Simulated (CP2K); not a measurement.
**C2H2BF2 (SMILES C=[C]B(F)F): PM6**

Aim: the vertical ionisation energy of C2H2BF2 at PM6, from 2 runs. 

Program for the calculation: CP2K 2026.2.

2 further runs of the same task are left out: 1 that didn't finish, 1 set aside as unsound or not needed.

## 1. The structure to begin with

C2H2BF2 has 7 atoms, charge 0, and is taken as a doublet. SMILES: `C=[C]B(F)F`. Geometry: relaxed at GFN2-xTB.

Bond lengths: C1–C2 1.283 Å, C2–B3 1.484 Å, B3–F4 1.331 Å, B3–F5 1.331 Å, C1–H6 1.085 Å, C1–H7 1.085 Å. Angles: C1–C2–B3 180.0°, C2–B3–F4 122.7°, C2–B3–F5 122.7°, F4–B3–F5 114.6°, C2–C1–H6 123.1°, C2–C1–H7 123.2°, H6–C1–H7 113.8°.

## 2. The energy at PM6

File mol.inp:

```
&GLOBAL
    PROJECT_NAME mol
    RUN_TYPE ENERGY
    PRINT_LEVEL MEDIUM
&END GLOBAL

&FORCE_EVAL
    METHOD QS
    &DFT
        MULTIPLICITY 2
        LSD T
        ! Quickstep
        &QS
            METHOD PM6
            EPS_DEFAULT 1.0E-10
            &SE
                &COULOMB
                    CUTOFF [angstrom] 50
                    RC_RANGE [angstrom] 0
                &END COULOMB
                &EXCHANGE
                    CUTOFF [angstrom] 50
                    RC_RANGE [angstrom] 0
                &END EXCHANGE
            &END SE
        &END QS
        ! isolated system
        &POISSON
            PERIODIC NONE
            POISSON_SOLVER ANALYTIC
        &END POISSON
        &SCF
            SCF_GUESS ATOMIC
            EPS_SCF 1.0E-07
            MAX_SCF 100
            ADDED_MOS 8
            &DIAGONALIZATION
                ALGORITHM STANDARD
            &END DIAGONALIZATION
            &MIXING
                METHOD DIRECT_P_MIXING
                ALPHA 0.4
            &END MIXING
        &END SCF
        ! extra output
        &PRINT
            &MOMENTS
                PERIODIC F
                REFERENCE COM
                MAX_MOMENT 1
            &END MOMENTS
            &MO ON
                ENERGIES T
                OCCUPATION_NUMBERS T
                NDIGITS 6
                &EACH
                    QS_SCF 0
                &END EACH
                ADD_LAST NUMERIC
            &END MO
            &HIRSHFELD OFF
            &END HIRSHFELD
        &END PRINT
    &END DFT
    ! atoms, cell and kinds
    &SUBSYS
        &CELL
            ABC 14.2 16 15.2
            PERIODIC NONE
        &END CELL
        &COORD
            UNIT bohr
            C     -0.6797534     2.1331228     1.4271590
            C     -0.0581469     0.1847774     0.1242684
            B      0.6592877    -2.0674927    -1.3839409
            F     -1.0237969    -3.4598051    -2.6299885
            F      3.0375080    -2.8565100    -1.5978957
            H     -1.1732365     2.0385421     3.4158878
            H     -0.7618431     4.0273465     0.6445100
        &END COORD
        &TOPOLOGY
            &CENTER_COORDINATES
            &END CENTER_COORDINATES
        &END TOPOLOGY
    &END SUBSYS
&END FORCE_EVAL
```

The run is started by

```bash
OMP_NUM_THREADS=1 cp2k.psmp mol.inp > mol.out
```

Output:

```text
CP2K| version string:                                       CP2K version 2026.2
[...]
 GLOBAL| Method name                                                        CP2K
[...]
 GLOBAL| Run type                                                         ENERGY
[...]
                             - Atoms:                                          7
[...]
                             - Spherical basis functions:                     22
[...]
 Number of electrons:                                                         14
[...]
     1 P_Mix/Diag. 0.40E+00    0.0     0.43593038       -41.4101367788 -4.14E+01
[...]
    28 DIIS/Diag.  0.39E-07    0.0     0.00000006       -46.7131746173 -2.63E-13
  *** SCF run converged in    28 steps ***
  Core-core repulsion energy [eV]:                           1655.07408983681012
  Core Hamiltonian energy [eV]:                             -2117.63343745041630
  Two-electron integral energy [eV]:                        -1617.14155611486331
  Electronic energy [eV]:                                   -2926.20421550784795
  Total energy [eV]:                                        -1271.13012567103783
  Atomic reference energy [eV]:                              1265.61142734024088
  Heat of formation [kcal/mol]:                              -127.26421691028523
[...]
 SE_DIPOLE| Moment [Debye]          0.58010506      -1.81568358      -1.21526567
 SE_DIPOLE| Derivative [a.u.]       0.00000000       0.00000000       0.00000000
 ENERGY| Total FORCE_EVAL ( QS ) energy [hartree]            -46.713174617349438
[...]
```

Run time: 0.97 s. Hardware: 1 thread of Intel Xeon Platinum 8488C (Sapphire Rapids), shared host; peak memory 0.19 GiB.

## 3. The singlet cation at the same level

File gas.inp:

```
&GLOBAL
 PROJECT gas
 RUN_TYPE ENERGY
 PRINT_LEVEL MEDIUM
&END GLOBAL

&FORCE_EVAL
 METHOD QUICKSTEP
 &DFT
  CHARGE 1
  # Quickstep
  &QS
   METHOD PM6
   EPS_DEFAULT 1.0E-10
   &SE
    &COULOMB
     CUTOFF [angstrom] 50
     RC_RANGE [angstrom] 0
    &END COULOMB
    &EXCHANGE
     CUTOFF [angstrom] 50
     RC_RANGE [angstrom] 0
    &END EXCHANGE
   &END SE
  &END QS
  # cluster boundary conditions
  &POISSON
   PERIODIC NONE
   POISSON_SOLVER ANALYTIC
  &END POISSON
  &SCF
   SCF_GUESS ATOMIC
   EPS_SCF 1.0E-07
   MAX_SCF 100
   ADDED_MOS 2
   &DIAGONALIZATION
    ALGORITHM STANDARD
   &END DIAGONALIZATION
   &MIXING
    METHOD DIRECT_P_MIXING
    ALPHA 0.4
   &END MIXING
  &END SCF
  &PRINT
   &MOMENTS
    PERIODIC F
    REFERENCE COM
    MAX_MOMENT 1
   &END MOMENTS
   &MO ON
    ENERGIES T
    OCCUPATION_NUMBERS T
    NDIGITS 6
    &EACH
     QS_SCF 0
    &END EACH
    ADD_LAST NUMERIC
   &END MO
   &HIRSHFELD OFF
   &END HIRSHFELD
  &END PRINT
 &END DFT
 &SUBSYS
  # vacuum box
  &CELL
   ABC 14.2 16 15.2
   PERIODIC NONE
  &END CELL
  &COORD
   UNIT bohr
   C     -0.6797534     2.1331228     1.4271590
   C     -0.0581469     0.1847774     0.1242684
   B      0.6592877    -2.0674927    -1.3839409
   F     -1.0237969    -3.4598051    -2.6299885
   F      3.0375080    -2.8565100    -1.5978957
   H     -1.1732365     2.0385421     3.4158878
   H     -0.7618431     4.0273465     0.6445100
  &END COORD
  &TOPOLOGY
   &CENTER_COORDINATES
   &END CENTER_COORDINATES
  &END TOPOLOGY
 &END SUBSYS
&END FORCE_EVAL
```

The run is started by

```bash
OMP_NUM_THREADS=1 cp2k.psmp -i gas.inp -o gas.out
```

Output:

```text
CP2K| version string:                                       CP2K version 2026.2
[...]
 GLOBAL| Method name                                                        CP2K
[...]
 GLOBAL| Run type                                                         ENERGY
[...]
                             - Atoms:                                          7
[...]
                             - Spherical basis functions:                     22
[...]
 Number of electrons:                                                         26
[...]
     1 P_Mix/Diag. 0.40E+00    0.0     0.84461761       -40.8533297568 -4.09E+01
[...]
    19 DIIS/Diag.  0.94E-07    0.0     0.00000007       -46.3714084061 -1.49E-13
  *** SCF run converged in    19 steps ***
  Core-core repulsion energy [eV]:                           1655.07408983681012
  Core Hamiltonian energy [eV]:                             -2080.18689922370868
  Two-electron integral energy [eV]:                        -1673.43476943870405
  Electronic energy [eV]:                                   -2916.90428394306082
  Total energy [eV]:                                        -1261.83019410625070
  Atomic reference energy [eV]:                              1265.61142734024088
  Heat of formation [kcal/mol]:                                87.19731676462325
[...]
 SE_DIPOLE| Moment [Debye]          2.01641336      -6.32065888      -4.23291082
 SE_DIPOLE| Derivative [a.u.]       0.00000000       0.00000000       0.00000000
 ENERGY| Total FORCE_EVAL ( QS ) energy [hartree]            -46.371408406053042
[...]
```

It took 0.85 s on 1 thread of Intel Xeon Platinum 8488C (Sapphire Rapids), shared host; peak memory 0.19 GiB.

## 4. Outcome

Level: PM6.

| quantity | value |
| --- | --- |
| doublet C2H2BF2: total energy | -46.71317 Eh |
| doublet C2H2BF2: dipole moment | 2.26 D |
| doublet C2H2BF2: HOMO energy (highest over α and β) | -9.75 eV |
| doublet C2H2BF2: LUMO energy (lowest over α and β) | -0.83 eV |
| doublet C2H2BF2: heat of formation | -127.3 kcal/mol |
| singlet cation: total energy | -46.37141 Eh |
| singlet cation: HOMO energy | -18.65 eV |
| singlet cation: LUMO energy | -8.82 eV |
| singlet cation: HOMO–LUMO gap | 9.82 eV |
| singlet cation: heat of formation | 87.2 kcal/mol |
| vertical ionisation energy (to the singlet cation) | 9.300 eV |

Removing an electron at fixed nuclei costs 9.30 eV (897 kJ/mol). Only the singlet of the ionised species was computed; a triplet could lie lower.
